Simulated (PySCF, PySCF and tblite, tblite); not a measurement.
# C5H8F2: a scan of pseudorotation

How do energy and shieldings of C5H8F2 (`F[C@@H]1CC[C@H](F)C1`) change along pseudorotation?

Computed with tblite 0.8.0 (tight binding) and PySCF 2.14.0 (DFT, with response routines of our own); each step states its level. Atoms count from 0 throughout.

## Step 1: The molecule as given

15 atoms, charge 0, multiplicity 1; geometry from: force field or distance geometry start.

Bonds of the start (Å): C1–C2 1.53, C1–C6 1.51, C1–H7 1.09, C2–C3 1.53, C2–H8 1.10, C2–H9 1.09, C3–C4 1.52, C3–H10 1.11, C3–H11 1.09, C4–C6 1.52, C4–F5 1.35, C4–H12 1.09, C6–H13 1.09, C6–H14 1.10, F0–C1 1.36.

## Step 2: GFN2-xTB relaxation, start minimum

Job settings and geometry (Å):

```
{"job": {"xc": "GFN2-xTB", "basis": "xTB", "kind": "relax"}, "charge": 0, "multiplicity": 1}
F      0.337000     1.425300     1.509800
C      0.504600     1.142000     0.185700
C      1.280600    -0.178100     0.088000
C      0.207400    -1.261600    -0.052800
C     -1.135500    -0.556500     0.003500
F     -1.588200    -0.540400     1.276300
C     -0.838100     0.869400    -0.448100
H      1.045600     1.982000    -0.257200
H      1.907200    -0.180000    -0.810300
H      1.908300    -0.344500     0.959800
H      0.293900    -2.008400     0.757800
H      0.334100    -1.790500    -0.999400
H     -1.900600    -1.042700    -0.607300
H     -0.756100     0.917700    -1.538300
H     -1.604800     1.574200    -0.089400
```

Run with:

```console
$ OMP_NUM_THREADS=1 python ens_run.py task.json out
```

The driver reads the study from task.json and runs its stages one after another.

What it wrote:

```text
step      E/eV     max force
  0    -660.23044    1.021
  1    -660.26764    0.331
  2    -660.27514    0.241
  3    -660.28430    0.226
  4    -660.28867    0.194
  5    -660.29171    0.123
  6    -660.29317    0.075
  7    -660.29440    0.083
  8    -660.29558    0.100
  9    -660.29677    0.101
 10    -660.29791    0.090
 11    -660.29917    0.089
 12    -660.30067    0.112
 13    -660.30234    0.119
 14    -660.30394    0.098
 15    -660.30521    0.068
 16    -660.30615    0.068
 17    -660.30695    0.083
 18    -660.30777    0.087
 19    -660.30875    0.077
 20    -660.30992    0.090
 21    -660.31104    0.068
 22    -660.31188    0.062
 23    -660.31249    0.049
 24    -660.31307    0.063
 25    -660.31372    0.063
 26    -660.31429    0.058
 27    -660.31462    0.033
 28    -660.31479    0.027
 29    -660.31489    0.021
 30    -660.31494    0.014
 31    -660.31496    0.012
 32    -660.31498    0.012
 33    -660.31500    0.012
 34    -660.31501    0.008
 35    -660.31502    0.005
 36    -660.31502    0.005
 37    -660.31502    0.004
 38    -660.31503    0.003
 39    -660.31503    0.002
 40    -660.27371    0.888
 41    -660.30439    0.400
 42    -660.31486    0.285
 43    -660.31848    0.160
 44    -660.31990    0.072
 45    -660.32067    0.063
 46    -660.32115    0.055
 47    -660.32149    0.045
 48    -660.32171    0.032
 49    -660.32181    0.024
 50    -660.32186    0.021
 51    -660.32191    0.016
 52    -660.32196    0.021
 53    -660.32203    0.023
 54    -660.32213    0.029
 55    -660.32229    0.035
 56    -660.32252    0.044
 57    -660.32277    0.046
 58    -660.32302    0.040
 59    -660.32334    0.054
 60    -660.32384    0.069
 61    -660.32476    0.098
 62    -660.32631    0.147
 63    -660.32862    0.187
 64    -660.33200    0.162
 65    -660.33663    0.208
 66    -660.33861    0.375
 67    -660.33578    0.609
 68    -660.34999    0.209
 69    -660.35323    0.103
 70    -660.35738    0.204
 71    -660.36038    0.136
 72    -660.36322    0.113
 73    -660.36545    0.094
 74    -660.36628    0.083
 75    -660.36716    0.078
 76    -660.36767    0.053
 77    -660.36807    0.055
 78    -660.36842    0.044
 79    -660.36868    0.039
 80    -660.36888    0.026
 81    -660.36903    0.030
 82    -660.36918    0.034
 83    -660.36932    0.032
 84    -660.36945    0.032
 85    -660.36955    0.022
 86    -660.36964    0.022
 87    -660.36976    0.027
 88    -660.36994    0.034
 89    -660.37021    0.043
 90    -660.37064    0.048
 91    -660.37127    0.059
 92    -660.37201    0.060
 93    -660.37265    0.050
 94    -660.37292    0.097
 95    -660.37354    0.067
 96    -660.37406    0.058
 97    -660.37490    0.071
 98    -660.37537    0.062
 99    -660.37597    0.045
100    -660.37645    0.038
101    -660.37679    0.029
102    -660.37693    0.035
103    -660.37684    0.043
104    -660.37708    0.021
105    -660.37713    0.019
106    -660.37725    0.018
107    -660.37728    0.015
108    -660.37732    0.010
109    -660.37734    0.009
110    -660.37735    0.008
111    -660.37736    0.007
112    -660.37737    0.007
113    -660.37737    0.006
114    -660.37738    0.004
115    -660.37738    0.004
116    -660.37738    0.003
117    -660.37738    0.002
```

Relaxing gained 0.147 eV and moved the atoms by 0.71 Å on average (rms).

## Step 3: Relaxed scan, pseudorotation

Job settings and geometry (Å):

```
{"job": {"xc": "GFN2-xTB", "basis": "xTB", "coordinate": [["phase", [1, 2, 3, 4, 6], 1]], "kind": "drive"}, "charge": 0, "multiplicity": 1}
F      0.931082     2.144329     0.742446
C      0.610585     1.099249    -0.093857
C      1.174982    -0.223533     0.421631
C      0.264016    -1.260909    -0.226829
C     -1.128892    -0.629584    -0.156206
F     -1.749335    -1.013118     1.017975
C     -0.909015     0.888448    -0.153707
H      1.025161     1.364107    -1.073917
H      2.224959    -0.358839     0.171330
H      1.063716    -0.246489     1.506575
H      0.282324    -2.219351     0.288376
H      0.539826    -1.414110    -1.270428
H     -1.794577    -0.969310    -0.956185
H     -1.354583     1.366608    -1.023304
H     -1.360364     1.314140     0.743362
```

What it wrote:

```text
point  coordinate     E/eV
  0    -36.100     -660.37556
  1    -18.100     -660.36573
  2     -0.100     -660.34995
  3     17.900     -660.33236
  4     35.900     -660.31976
  5     54.000     -660.31497
  6     72.100     -660.31951
  7     90.100     -660.33284
  8    108.100     -660.35008
  9    126.100     -660.36575
 10    144.000     -660.37551
 11    162.000     -660.37616
 12    179.900     -660.36790
 13    197.900     -660.35505
 14    216.000     -660.34430
 15    234.000     -660.34021
 16    252.100     -660.34482
 17    270.100     -660.35527
 18    288.100     -660.36782
 19    306.000     -660.37651
```

The highest point is number 5, 1.4 kcal/mol above the first.

## Step 4: Shieldings, coordinate held at 359.9: PBE0/pcSseg-1

Job settings and geometry (Å):

```
{"job": {"kind": "nmr", "xc": "PBE0", "basis": "pcSseg-1", "every": 2, "pop": false}, "charge": 0, "multiplicity": 1}
F      0.642289     1.884566     1.209742
C      0.581736     1.125856     0.059929
C      1.216192    -0.252430     0.301405
C      0.213079    -1.273555    -0.239146
C     -1.142864    -0.602426    -0.042398
F     -1.556743    -0.759608     1.264242
C     -0.880544     0.873337    -0.338340
H      1.114775     1.712769    -0.696229
H      2.194834    -0.344372    -0.164724
H      1.330272    -0.377816     1.378759
H      0.266769    -2.225292     0.285767
H      0.369839    -1.445795    -1.304132
H     -1.940388    -1.033083    -0.657420
H     -1.032286     1.070192    -1.398055
H     -1.545578     1.512498     0.241290
```

What it wrote:

```text
coarse grid: 12568 points
cycle   1  E = -394.4360198764  dE =  8.430e-01  |g| = 6.562e-01  |ddm| = 3.286e+00
cycle   2  E = -394.3877207764  dE =  4.830e-02  |g| = 9.004e-01  |ddm| = 1.061e+00
cycle   3  E = -394.5103947527  dE = -1.227e-01  |g| = 7.400e-02  |ddm| = 6.273e-01
cycle   4  E = -394.5112579153  dE = -8.632e-04  |g| = 3.597e-02  |ddm| = 7.353e-02
cycle   5  E = -394.5115471508  dE = -2.892e-04  |g| = 3.874e-03  |ddm| = 3.076e-02
cycle   6  E = -394.5115500183  dE = -2.867e-06  |g| = 8.215e-04  |ddm| = 3.890e-03
final grid: 122224 points
cycle   7  E = -394.5686582541  dE = -5.062e-05  |g| = 8.540e-03  |ddm| = 2.976e-02
cycle   8  E = -394.5686447658  dE =  1.349e-05  |g| = 1.218e-02  |ddm| = 1.536e-02
cycle   9  E = -394.5686749779  dE = -3.021e-05  |g| = 9.993e-04  |ddm| = 8.523e-03
cycle  10  E = -394.5686751360  dE = -1.581e-07  |g| = 3.082e-04  |ddm| = 9.752e-04
cycle  11  E = -394.5686751510  dE = -1.499e-08  |g| = 3.634e-05  |ddm| = 2.341e-04
cycle  12  E = -394.5686751513  dE = -2.517e-10  |g| = 9.493e-06  |ddm| = 4.429e-05
converged SCF energy = -394.5686751513

GIAO shielding tensors (ppm)
atom      isotropic    diamagn.    paramagn.     s11        s22        s33       span
  0 F      359.111     472.164    -113.053    317.699    371.782    387.852     70.152
  1 C       89.301     241.905    -152.604     49.800     82.145    135.959     86.158
  2 C      150.935     247.688     -96.753    120.607    152.534    179.665     59.058
  3 C      149.796     248.687     -98.891    126.373    149.195    173.821     47.448
  4 C       89.342     241.968    -152.626     60.693     80.101    127.231     66.538
  5 F      373.743     474.335    -100.592    311.108    385.151    424.971    113.863
  6 C      140.536     248.949    -108.413    117.371    145.863    158.374     41.003
  7 H       26.285      29.179      -2.894     23.444     25.778     29.633      6.189
  8 H       29.389      29.394      -0.005     24.951     27.725     35.491     10.540
  9 H       29.261      29.599      -0.337     25.645     27.757     34.381      8.736
 10 H       29.387      29.350       0.037     25.412     26.956     35.794     10.382
 11 H       30.341      30.467      -0.126     25.902     28.142     36.978     11.077
 12 H       26.528      29.366      -2.838     22.861     26.151     30.572      7.712
 13 H       29.730      30.110      -0.380     25.546     28.034     35.610     10.063
 14 H       29.178      28.967       0.211     25.723     27.447     34.362      8.639
```

It took 17 s on 1 thread of Arm Neoverse V1, shared host; peak memory 0.73 GiB.

This run: HOMO -8.91 eV, LUMO 1.00 eV; dipole 3.15 D.

## Step 5: Shieldings, coordinate held at 72.1: PBE0/pcSseg-1

Job settings and geometry (Å):

```
{"job": {"kind": "nmr", "xc": "PBE0", "basis": "pcSseg-1", "every": 2, "pop": false}, "charge": 0, "multiplicity": 1}
F      0.446812     1.437075     1.559576
C      0.554572     1.117493     0.221784
C      1.277878    -0.220856     0.059715
C      0.184111    -1.299054    -0.014387
C     -1.159979    -0.567988    -0.139524
F     -1.880711    -0.707013     1.028635
C     -0.833250     0.906756    -0.379509
H      1.092875     1.956223    -0.233158
H      1.866465    -0.202661    -0.857014
H      1.953147    -0.380100     0.898391
H      0.162999    -1.901169     0.893299
H      0.341036    -1.963665    -0.861682
H     -1.803290    -0.985642    -0.922116
H     -0.807844     1.115355    -1.447664
H     -1.571693     1.549582     0.098158
```

What it wrote:

```text
coarse grid: 12568 points
cycle   1  E = -394.4337955951  dE =  8.371e-01  |g| = 6.601e-01  |ddm| = 3.283e+00
cycle   2  E = -394.3838907326  dE =  4.990e-02  |g| = 9.096e-01  |ddm| = 1.068e+00
cycle   3  E = -394.5092726767  dE = -1.254e-01  |g| = 7.326e-02  |ddm| = 6.298e-01
cycle   4  E = -394.5101131130  dE = -8.404e-04  |g| = 3.588e-02  |ddm| = 7.271e-02
cycle   5  E = -394.5104014828  dE = -2.884e-04  |g| = 3.996e-03  |ddm| = 3.084e-02
cycle   6  E = -394.5104045535  dE = -3.071e-06  |g| = 8.325e-04  |ddm| = 3.943e-03
final grid: 122224 points
cycle   7  E = -394.5675556992  dE = -4.871e-05  |g| = 8.717e-03  |ddm| = 2.784e-02
cycle   8  E = -394.5675420182  dE =  1.368e-05  |g| = 1.231e-02  |ddm| = 1.562e-02
cycle   9  E = -394.5675732193  dE = -3.120e-05  |g| = 1.017e-03  |ddm| = 8.645e-03
cycle  10  E = -394.5675733821  dE = -1.627e-07  |g| = 3.085e-04  |ddm| = 9.898e-04
cycle  11  E = -394.5675733970  dE = -1.497e-08  |g| = 3.562e-05  |ddm| = 2.292e-04
cycle  12  E = -394.5675733973  dE = -2.423e-10  |g| = 9.213e-06  |ddm| = 4.085e-05
converged SCF energy = -394.5675733973

GIAO shielding tensors (ppm)
atom      isotropic    diamagn.    paramagn.     s11        s22        s33       span
  0 F      364.211     473.846    -109.635    295.794    388.292    408.548    112.754
  1 C       87.457     241.270    -153.813     57.810     80.719    123.842     66.032
  2 C      150.269     247.826     -97.557    123.672    150.487    176.647     52.975
  3 C      150.722     247.472     -96.750    121.511    150.957    179.697     58.186
  4 C       87.720     241.438    -153.718     54.288     81.799    127.071     72.783
  5 F      354.367     473.216    -118.849    282.804    377.560    402.736    119.932
  6 C      139.893     249.016    -109.123    118.692    145.022    155.964     37.272
  7 H       26.408      29.287      -2.879     22.884     26.050     30.290      7.406
  8 H       29.981      29.965       0.017     24.937     28.356     36.651     11.714
  9 H       29.198      29.114       0.084     25.159     27.268     35.168     10.009
 10 H       29.176      29.175       0.002     25.074     27.652     34.803      9.729
 11 H       29.586      29.556       0.030     24.651     28.160     35.946     11.294
 12 H       26.309      29.173      -2.864     23.066     25.831     30.031      6.965
 13 H       29.978      30.321      -0.343     25.868     28.023     36.044     10.176
 14 H       29.098      29.103      -0.005     25.678     27.160     34.456      8.778
```

Wall time 17 s (1 thread of Arm Neoverse V1, shared host); peak memory 0.81 GiB.

In short: HOMO -8.90 eV, LUMO 0.96 eV; dipole 3.29 D.

## Step 6: Shieldings, coordinate held at 144: PBE0/pcSseg-1

Job settings and geometry (Å):

```
{"job": {"kind": "nmr", "xc": "PBE0", "basis": "pcSseg-1", "every": 2, "pop": false}, "charge": 0, "multiplicity": 1}
F      0.713305     1.426106     1.518574
C      0.608576     1.099564     0.179771
C      1.262910    -0.259799    -0.066345
C      0.147684    -1.258128     0.229341
C     -1.095624    -0.587785    -0.357751
F     -2.234165    -0.983415     0.307505
C     -0.865719     0.924372    -0.199614
H      1.097994     1.919120    -0.356522
H      1.572703    -0.326625    -1.109675
H      2.132955    -0.396908     0.572893
H      0.007062    -1.357562     1.306714
H      0.333158    -2.243326    -0.193601
H     -1.253315    -0.867108    -1.406377
H     -1.107256     1.466253    -1.111232
H     -1.495922     1.303535     0.605308
```

What it wrote:

```text
coarse grid: 12568 points
cycle   1  E = -394.4376265788  dE =  8.444e-01  |g| = 6.540e-01  |ddm| = 3.290e+00
cycle   2  E = -394.3898304324  dE =  4.780e-02  |g| = 8.961e-01  |ddm| = 1.073e+00
cycle   3  E = -394.5110698428  dE = -1.212e-01  |g| = 7.545e-02  |ddm| = 6.354e-01
cycle   4  E = -394.5119909452  dE = -9.211e-04  |g| = 3.598e-02  |ddm| = 7.523e-02
cycle   5  E = -394.5122806131  dE = -2.897e-04  |g| = 3.771e-03  |ddm| = 3.048e-02
cycle   6  E = -394.5122833032  dE = -2.690e-06  |g| = 9.330e-04  |ddm| = 4.030e-03
final grid: 122224 points
cycle   7  E = -394.5686355261  dE = -4.550e-05  |g| = 8.876e-03  |ddm| = 2.932e-02
cycle   8  E = -394.5686203816  dE =  1.514e-05  |g| = 1.279e-02  |ddm| = 1.595e-02
cycle   9  E = -394.5686532197  dE = -3.284e-05  |g| = 1.023e-03  |ddm| = 8.966e-03
cycle  10  E = -394.5686533936  dE = -1.738e-07  |g| = 2.827e-04  |ddm| = 1.010e-03
cycle  11  E = -394.5686534063  dE = -1.276e-08  |g| = 3.708e-05  |ddm| = 2.082e-04
cycle  12  E = -394.5686534066  dE = -2.585e-10  |g| = 1.295e-05  |ddm| = 4.062e-05
converged SCF energy = -394.5686534066

GIAO shielding tensors (ppm)
atom      isotropic    diamagn.    paramagn.     s11        s22        s33       span
  0 F      362.389     474.027    -111.638    288.256    366.598    432.311    144.055
  1 C       90.235     242.706    -152.471     58.879     81.266    130.559     71.679
  2 C      151.317     248.857     -97.539    129.587    149.940    174.425     44.838
  3 C      152.195     247.845     -95.650    125.556    155.595    175.433     49.877
  4 C       88.551     242.813    -154.262     42.781     80.752    142.120     99.339
  5 F      377.593     470.803     -93.210    361.332    380.419    391.028     29.695
  6 C      142.336     249.008    -106.672    111.949    149.454    165.605     53.656
  7 H       26.592      29.447      -2.856     23.102     26.179     30.494      7.392
  8 H       30.303      30.626      -0.324     26.013     28.254     36.640     10.626
  9 H       29.520      29.455       0.064     25.668     27.022     35.868     10.200
 10 H       29.426      29.954      -0.528     26.261     27.902     34.114      7.853
 11 H       29.614      29.491       0.123     25.488     27.447     35.908     10.420
 12 H       26.432      29.479      -3.047     23.882     26.279     29.135      5.253
 13 H       29.173      29.639      -0.466     24.987     28.000     34.533      9.546
 14 H       29.334      29.140       0.194     25.821     28.170     34.010      8.189
```

It took 15 s on 1 thread of Arm Neoverse V1, shared host; peak memory 0.75 GiB.

This run: HOMO -8.95 eV, LUMO 1.02 eV; dipole 2.72 D.

## Step 7: Shieldings, coordinate held at 216: PBE0/pcSseg-1

Job settings and geometry (Å):

```
{"job": {"kind": "nmr", "xc": "PBE0", "basis": "pcSseg-1", "every": 2, "pop": false}, "charge": 0, "multiplicity": 1}
F      1.059046     2.008678     0.875745
C      0.620017     1.104351    -0.067161
C      1.251250    -0.278886     0.170239
C      0.104678    -1.297219     0.117902
C     -1.099350    -0.528371    -0.433259
F     -2.279493    -1.046945     0.048992
C     -0.890155     0.906526     0.039512
H      0.909859     1.529195    -1.034882
H      2.007103    -0.489415    -0.584513
H      1.739978    -0.280013     1.143787
H     -0.151618    -1.647890     1.117959
H      0.347799    -2.163667    -0.494073
H     -1.167197    -0.592240    -1.525811
H     -1.458785     1.633860    -0.536502
H     -1.184886     0.980263     1.087843
```

What it wrote:

```text
coarse grid: 12568 points
cycle   1  E = -394.4367945847  dE =  8.425e-01  |g| = 6.504e-01  |ddm| = 3.302e+00
cycle   2  E = -394.3901228991  dE =  4.667e-02  |g| = 8.886e-01  |ddm| = 1.095e+00
cycle   3  E = -394.5089590171  dE = -1.188e-01  |g| = 7.725e-02  |ddm| = 6.460e-01
cycle   4  E = -394.5099624010  dE = -1.003e-03  |g| = 3.574e-02  |ddm| = 7.742e-02
cycle   5  E = -394.5102498358  dE = -2.874e-04  |g| = 3.957e-03  |ddm| = 3.098e-02
cycle   6  E = -394.5102528125  dE = -2.977e-06  |g| = 1.283e-03  |ddm| = 4.645e-03
final grid: 122224 points
cycle   7  E = -394.5661782376  dE = -4.752e-05  |g| = 8.299e-03  |ddm| = 3.046e-02
cycle   8  E = -394.5661654523  dE =  1.279e-05  |g| = 1.182e-02  |ddm| = 1.523e-02
cycle   9  E = -394.5661941541  dE = -2.870e-05  |g| = 1.087e-03  |ddm| = 8.598e-03
cycle  10  E = -394.5661943421  dE = -1.880e-07  |g| = 2.707e-04  |ddm| = 1.043e-03
cycle  11  E = -394.5661943535  dE = -1.140e-08  |g| = 4.258e-05  |ddm| = 1.902e-04
cycle  12  E = -394.5661943539  dE = -3.479e-10  |g| = 1.423e-05  |ddm| = 4.303e-05
converged SCF energy = -394.5661943539

GIAO shielding tensors (ppm)
atom      isotropic    diamagn.    paramagn.     s11        s22        s33       span
  0 F      373.115     471.238     -98.123    352.278    380.799    386.269     33.991
  1 C       91.797     243.609    -151.812     49.617     83.881    141.894     92.277
  2 C      154.708     248.543     -93.835    122.807    158.495    182.821     60.013
  3 C      153.597     248.189     -94.592    124.235    157.899    178.657     54.422
  4 C       91.151     243.641    -152.490     45.166     83.019    145.269    100.103
  5 F      383.220     470.350     -87.130    363.617    385.064    400.980     37.363
  6 C      142.855     248.915    -106.060    112.031    150.516    166.019     53.988
  7 H       26.513      29.689      -3.175     23.880     26.457     29.203      5.323
  8 H       29.565      29.813      -0.248     24.895     28.168     35.632     10.737
  9 H       29.483      29.629      -0.146     25.657     28.010     34.781      9.124
 10 H       29.503      30.003      -0.500     25.798     28.251     34.462      8.664
 11 H       29.593      29.564       0.030     25.286     27.733     35.761     10.475
 12 H       26.601      29.936      -3.335     23.947     26.952     28.905      4.958
 13 H       29.144      29.475      -0.331     25.762     27.505     34.166      8.404
 14 H       29.507      30.043      -0.536     26.850     28.573     33.099      6.249
```

Run time: 15 s. Hardware: 1 thread of Arm Neoverse V1, shared host; peak memory 0.81 GiB.

Key values: HOMO -8.90 eV, LUMO 1.01 eV; dipole 1.95 D.

(Part 1 of 4 ends here.)
